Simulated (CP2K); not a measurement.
# C2H4AsN (SMILES [H]/N=C1\C[AsH]1): a chain of runs

We compute a structure relaxation (GFN2-xTB), then a structure relaxation, then a band of images between two shapes (GFN2-xTB) of C2H4AsN. 

The results are computed with CP2K 2026.2.

2 further runs of the same task are left out: 1 that didn't finish, 1 set aside as unsound or not needed.

## 1. The system as given

The species is C2H4AsN (8 atoms), meant as a singlet with charge 0. As SMILES, `[H]/N=C1\C[AsH]1`. Geometry: a GFN2-xTB relaxation, a rough one for these elements and not checked as a minimum. The run starts from this shape.

Bond lengths: N1–C2 1.242 Å, C2–C3 1.460 Å, C2–As4 1.916 Å, C3–As4 1.995 Å, N1–H5 1.022 Å, C3–H6 1.083 Å, C3–H7 1.085 Å, As4–H8 1.510 Å. Some angles: N1–C2–C3 146.9°, N1–C2–As4 142.1°, C3–C2–As4 71.0°, C2–C3–As4 65.2°, C2–As4–C3 43.8°, C2–N1–H5 116.8°, C2–C3–H6 117.9°, C2–C3–H7 115.2°, As4–C3–H6 121.2°, As4–C3–H7 115.7°.

## 2. A geometry optimisation at GFN2-xTB (run 1)

mol.inp reads:

```
&GLOBAL
 PROJECT mol
 RUN_TYPE GEO_OPT
 PRINT_LEVEL LOW
&END

&FORCE_EVAL
 METHOD QUICKSTEP
 &DFT
  &QS
   METHOD XTB
   EPS_DEFAULT 1.0E-10
   &XTB
    GFN_TYPE TBLITE
    &TBLITE
     METHOD GFN2
    &END
    CHECK_ATOMIC_CHARGES F
   &END
  &END
  &POISSON
   PERIODIC NONE
   POISSON_SOLVER ANALYTIC
  &END
  &SCF
   SCF_GUESS ATOMIC
   EPS_SCF 1.0E-06
   MAX_SCF 150
   ADDED_MOS 2
   &DIAGONALIZATION
    ALGORITHM STANDARD
   &END
   &MIXING
    METHOD DIRECT_P_MIXING
    ALPHA 0.4
   &END
   &SMEAR ON
    METHOD FERMI_DIRAC
    ELECTRONIC_TEMPERATURE [K] 300
   &END
  &END
  &PRINT
   &MOMENTS
    PERIODIC F
    REFERENCE COM
    MAX_MOMENT 1
   &END
   &MULLIKEN OFF
   &END
   &HIRSHFELD OFF
   &END
  &END
 &END
 &SUBSYS
  &CELL
   ABC 19 19.6 18.2
   PERIODIC NONE
  &END
  &COORD
   N      7.982840    10.580965     8.011450
   C      8.868100     9.855935     8.493330
   C     10.155240     9.788185     9.179080
   As     9.315170     8.018195     8.801600
   H      8.130300    11.590785     8.073120
   H     10.213540    10.177365    10.188550
   H     11.017160    10.039235     8.569490
   H      8.525650     8.009215    10.088900
  &END
 &END
&END

&MOTION
 &GEO_OPT
  OPTIMIZER BFGS
  MAX_ITER 100
  MAX_FORCE 4.5E-04
  RMS_FORCE 3.0E-04
 &END
 &PRINT
  &TRAJECTORY
   &EACH
    GEO_OPT 1
   &END
  &END
  &FORCES ON
   &EACH
    GEO_OPT 1
   &END
  &END
  &RESTART OFF
  &END
  &RESTART_HISTORY OFF
  &END
 &END
&END
```

Started as:

```
$ OMP_NUM_THREADS=1 cp2k.psmp -i mol.inp > mol.out 2>&1
```

Standard output:

```text
CP2K| version string:                                       CP2K version 2026.2
[...]
 GLOBAL| Method name                                                        CP2K
[...]
 GLOBAL| Run type                                                        GEO_OPT
[...]
                             - Atoms:                                          8
[...]
                             - Spherical basis functions:                     25
[...]
 Number of electrons:                                                         22
[...]
  *** SCF run converged in    15 steps ***
[...]
 ENERGY| Total FORCE_EVAL ( QS ) energy [hartree]            -11.527938780325986
[...]
 OPT| Step number                                                              0
[...]
 OPT| Total energy [hartree]                                      -11.5279387803
[...]
 OPT| Step number                                                              1
[...]
 OPT| Total energy [hartree]                                      -11.5279397727
[...]
 ***                    GEOMETRY OPTIMIZATION COMPLETED                      ***
[...]
  *** SCF run converged in     1 steps ***
[...]
  Fermi energy:                                                -0.27209713171093
[...]
 TB_DIPOLE| Moment [Debye]          1.13163609      -0.37786026       0.41491584
 TB_DIPOLE| Derivative [a.u.]       0.00000000       0.00000000       0.00000000
 ENERGY| Total FORCE_EVAL ( QS ) energy [hartree]            -11.527939772709878
[...]
```

Run time: 0.32 s. Hardware: 1 thread of Arm Neoverse V1, shared host.

After the run. Bond lengths: N1–C2 1.242 Å, C2–C3 1.460 Å, C2–As4 1.916 Å, C3–As4 1.995 Å, N1–H5 1.022 Å, C3–H6 1.083 Å, C3–H7 1.085 Å, As4–H8 1.510 Å. Some angles: N1–C2–C3 146.9°, N1–C2–As4 142.1°, C3–C2–As4 71.0°, C2–C3–As4 65.2°, C2–As4–C3 43.8°, C2–N1–H5 116.8°, C2–C3–H6 117.9°, C2–C3–H7 115.2°, As4–C3–H6 121.3°, As4–C3–H7 115.7°.

## 3. A geometry optimisation at GFN2-xTB (run 2)

molecule.inp reads:

```
&GLOBAL
   PROJECT_NAME molecule
   RUN_TYPE GEO_OPT
   PRINT_LEVEL LOW
&END GLOBAL

&FORCE_EVAL
   METHOD QS
   &DFT
      # Quickstep
      &QS
         METHOD XTB
         EPS_DEFAULT 1.0E-10
         &XTB
            GFN_TYPE TBLITE
            &TBLITE
               METHOD GFN2
            &END TBLITE
            CHECK_ATOMIC_CHARGES F
         &END XTB
      &END QS
      &POISSON
         PERIODIC NONE
         POISSON_SOLVER ANALYTIC
      &END POISSON
      # SCF settings
      &SCF
         SCF_GUESS ATOMIC
         EPS_SCF 1.0E-06
         MAX_SCF 150
         ADDED_MOS 2
         &DIAGONALIZATION
            ALGORITHM STANDARD
         &END DIAGONALIZATION
         &MIXING
            METHOD DIRECT_P_MIXING
            ALPHA 0.4
         &END MIXING
         &SMEAR ON
            METHOD FERMI_DIRAC
            ELECTRONIC_TEMPERATURE [K] 300
         &END SMEAR
      &END SCF
      &PRINT
         &MOMENTS
            PERIODIC F
            REFERENCE COM
            MAX_MOMENT 1
         &END MOMENTS
         &MULLIKEN OFF
         &END MULLIKEN
         &HIRSHFELD OFF
         &END HIRSHFELD
      &END PRINT
   &END DFT
   # structure
   &SUBSYS
      # box in angstrom
      &CELL
         ABC 19 18.8 19.2
         PERIODIC NONE
      &END CELL
      &COORD
         N      7.982840    10.558018     9.003890
         C      8.868100     9.832988     9.485770
         C     10.155240     9.765238    10.171520
         As     9.315170     7.995249     9.794040
         H      8.082361    10.813732     8.019009
         H     10.213540    10.154418    11.180990
         H     11.017160    10.016288     9.561930
         H      8.525650     7.986268    11.081340
      &END COORD
   &END SUBSYS
&END FORCE_EVAL

&MOTION
   &GEO_OPT
      OPTIMIZER BFGS
      MAX_ITER 100
      MAX_FORCE 4.5E-04
      RMS_FORCE 3.0E-04
   &END GEO_OPT
   &PRINT
      &TRAJECTORY
         &EACH
            GEO_OPT 1
         &END EACH
      &END TRAJECTORY
      &FORCES ON
         &EACH
            GEO_OPT 1
         &END EACH
      &END FORCES
      &RESTART OFF
      &END RESTART
      &RESTART_HISTORY OFF
      &END RESTART_HISTORY
   &END PRINT
&END MOTION
```

Started as:

```
$ OMP_NUM_THREADS=1 cp2k.psmp molecule.inp > molecule.out
```

Standard output:

```text
CP2K| version string:                                       CP2K version 2026.2
[...]
 GLOBAL| Method name                                                        CP2K
[...]
 GLOBAL| Run type                                                        GEO_OPT
[...]
                             - Atoms:                                          8
[...]
                             - Spherical basis functions:                     25
[...]
 Number of electrons:                                                         22
[...]
  *** SCF run converged in    18 steps ***
[...]
 ENERGY| Total FORCE_EVAL ( QS ) energy [hartree]            -11.479230414865055
[...]
 OPT| Step number                                                              0
[...]
 OPT| Total energy [hartree]                                      -11.4792304149
[...]
 OPT| Step number                                                             20
[...]
 OPT| Total energy [hartree]                                      -11.5295863219
[...]
 OPT| Step number                                                             21
[...]
 OPT| Total energy [hartree]                                      -11.5295866417
[...]
 ***                    GEOMETRY OPTIMIZATION COMPLETED                      ***
[...]
  *** SCF run converged in     1 steps ***
[...]
  Fermi energy:                                                -0.27236599328363
[...]
 TB_DIPOLE| Moment [Debye]          0.39088265      -1.11658400       0.06066951
 TB_DIPOLE| Derivative [a.u.]       0.00000000       0.00000000       0.00000000
 ENERGY| Total FORCE_EVAL ( QS ) energy [hartree]            -11.529586641708615
[...]
```

Run time: 0.89 s. Hardware: 1 thread of Arm Neoverse V1, shared host.

Step by step:

```
step  energy from the first frame kept (eV)  largest force (eV/Å)
   1                                 0.0000                1.5404
   2                                -0.1987                2.5256
   3                                -0.4167                2.2041
   4                                -0.1329                5.5115
   5                                -0.6704                3.7042
   6                                -0.8708                2.0589
   7                                -0.9763                1.5052
   8                                -1.0623                0.5760
   9                                -1.1078                0.5101
  10                                -1.1196                0.2998
  11                                -1.1255                0.3387
  12                                -1.1321                0.1759
  13                                -1.1362                0.1569
  14                                -1.1392                0.1325
  15                                -1.1411                0.1000
  16                                -1.1422                0.0510
  17                                -1.1429                0.0535
  18                                -1.1434                0.0644
  19                                -1.1436                0.0417
  20                                -1.1437                0.0134
  21                                -1.1437                0.0037
  22                                -1.1437                0.0037
```

After the run. Bond lengths: N1–C2 1.240 Å, C2–C3 1.446 Å, C2–As4 1.952 Å, C3–As4 1.995 Å, N1–H5 1.019 Å, C3–H6 1.083 Å, C3–H7 1.085 Å, As4–H8 1.514 Å. Some angles: N1–C2–C3 139.4°, N1–C2–As4 150.4°, C3–C2–As4 70.1°, C2–C3–As4 66.9°, C2–As4–C3 43.0°, C2–N1–H5 117.1°, C2–C3–H6 117.6°, C2–C3–H7 115.2°, As4–C3–H6 121.5°, As4–C3–H7 115.3°.

## 4. A band of images between two shapes at GFN2-xTB (band type IT-NEB, end cart set, images 5, spring 0.05 Eh/bohr^2) (run 3)

start.xyz reads:

```xyz
8

N      8.321556    10.581922     8.019788
C      9.206583     9.856808     8.501764
C     10.493366     9.788564     9.188041
As     9.653118     8.018983     8.809242
H      8.468123    11.591827     8.081740
H     10.551904    10.178816    10.197032
H     11.355227    10.039728     8.578431
H      8.864781     8.010806    10.097594
```

end.xyz reads:

```xyz
8

N      8.773769    10.790902     8.779624
C      9.407961     9.895208     9.355966
C     10.504552     9.751035    10.287646
As     9.682697     8.008174     9.771859
H      8.010645    10.500463     8.169379
H     10.378206    10.165418    11.280212
H     11.489355     9.939887     9.874017
H      8.619654     8.078793    10.847969
```

qs.inp reads:

```
&GLOBAL
  PROJECT_NAME qs
  RUN_TYPE BAND
  PRINT_LEVEL LOW
&END GLOBAL

&MOTION
  &BAND
    BAND_TYPE IT-NEB
    NUMBER_OF_REPLICA 5
    K_SPRING 0.05
    ROTATE_FRAMES T
    ALIGN_FRAMES T
    &CONVERGENCE_CONTROL
      MAX_FORCE 0.001
      RMS_FORCE 0.0007
      MAX_DR 0.005
      RMS_DR 0.003
    &END CONVERGENCE_CONTROL
    &OPTIMIZE_BAND
      OPT_TYPE DIIS
      &DIIS
        MAX_STEPS 60
        N_DIIS 3
        NO_LS T
        STEPSIZE 1.0
        MAX_STEPSIZE 2.0
      &END DIIS
    &END OPTIMIZE_BAND
    &REPLICA
      COORD_FILE_NAME start.xyz
    &END REPLICA
    &REPLICA
      COORD_FILE_NAME end.xyz
    &END REPLICA
    &PROGRAM_RUN_INFO
      INITIAL_CONFIGURATION_INFO T
    &END PROGRAM_RUN_INFO
    &CONVERGENCE_INFO ON
    &END CONVERGENCE_INFO
  &END BAND
  &PRINT
    &RESTART OFF
    &END RESTART
    &RESTART_HISTORY OFF
    &END RESTART_HISTORY
  &END PRINT
&END MOTION

&FORCE_EVAL
  METHOD Quickstep
  &DFT
    &QS
      METHOD XTB
      EPS_DEFAULT 1.0E-10
      &XTB
        GFN_TYPE TBLITE
        &TBLITE
          METHOD GFN2
        &END TBLITE
        CHECK_ATOMIC_CHARGES F
      &END XTB
    &END QS
    &POISSON
      PERIODIC NONE
      POISSON_SOLVER ANALYTIC
    &END POISSON
    &SCF
      SCF_GUESS ATOMIC
      EPS_SCF 1.0E-06
      MAX_SCF 150
      ADDED_MOS 2
      &DIAGONALIZATION
        ALGORITHM STANDARD
      &END DIAGONALIZATION
      &MIXING
        METHOD DIRECT_P_MIXING
        ALPHA 0.4
      &END MIXING
      &SMEAR ON
        METHOD FERMI_DIRAC
        ELECTRONIC_TEMPERATURE [K] 300
      &END SMEAR
    &END SCF
    &PRINT
      &MULLIKEN OFF
      &END MULLIKEN
      &HIRSHFELD OFF
      &END HIRSHFELD
    &END PRINT
  &END DFT
  &SUBSYS
    &CELL
      ABC 19.5 19.6 19.3
      PERIODIC NONE
    &END CELL
    &TOPOLOGY
      COORD_FILE_NAME start.xyz
      COORD_FILE_FORMAT XYZ
    &END TOPOLOGY
  &END SUBSYS
&END FORCE_EVAL
```

Started as:

```
$ OMP_NUM_THREADS=1 cp2k.psmp -i qs.inp -o qs.out
```

Standard output:

```text
CP2K| version string:                                       CP2K version 2026.2
 CP2K| Input file name                                                    qs.inp

[... 406 lines left out ...]
 BAND TOTAL ENERGY [au]        =                              -57.60502324650140
[... 271 lines left out ...]
 BAND TOTAL ENERGY [au]        =                              -57.60917810227640
[... 271 lines left out ...]
 BAND TOTAL ENERGY [au]        =                              -57.61006675434228
[... 232 lines left out ...]
 dump_neb_final: Done!
[... 14 lines left out ...]
 -------------------------------------------------------------------------------
```

Run time: 9.9 s. Hardware: 1 thread of Arm Neoverse V1, shared host.

The run stopped without converging.

## 5. Summary of results

| quantity | value |
| --- | --- |
| run 1, GFN2-xTB: total energy at the end | -11.52794 Eh |
| run 1, GFN2-xTB: dipole moment (from atomic charges alone) | 1.26 D |
| run 2, GFN2-xTB: total energy at the end | -11.52959 Eh |
| run 2, GFN2-xTB: dipole moment (from atomic charges alone) | 1.18 D |
| run 3, GFN2-xTB | no result (not converged) |

In words: The dipole (run 1, GFN2-xTB) comes from point charges on the atoms alone, without atomic dipoles, so it is partial. The optimisation (run 1, GFN2-xTB) took 1 steps and changed the energy by -0.000 eV. The dipole (run 2, GFN2-xTB) comes from point charges on the atoms alone, without atomic dipoles, so it is partial. The optimisation (run 2, GFN2-xTB) took 21 steps and changed the energy by -1.370 eV. 1 of the 3 runs did not end normally.
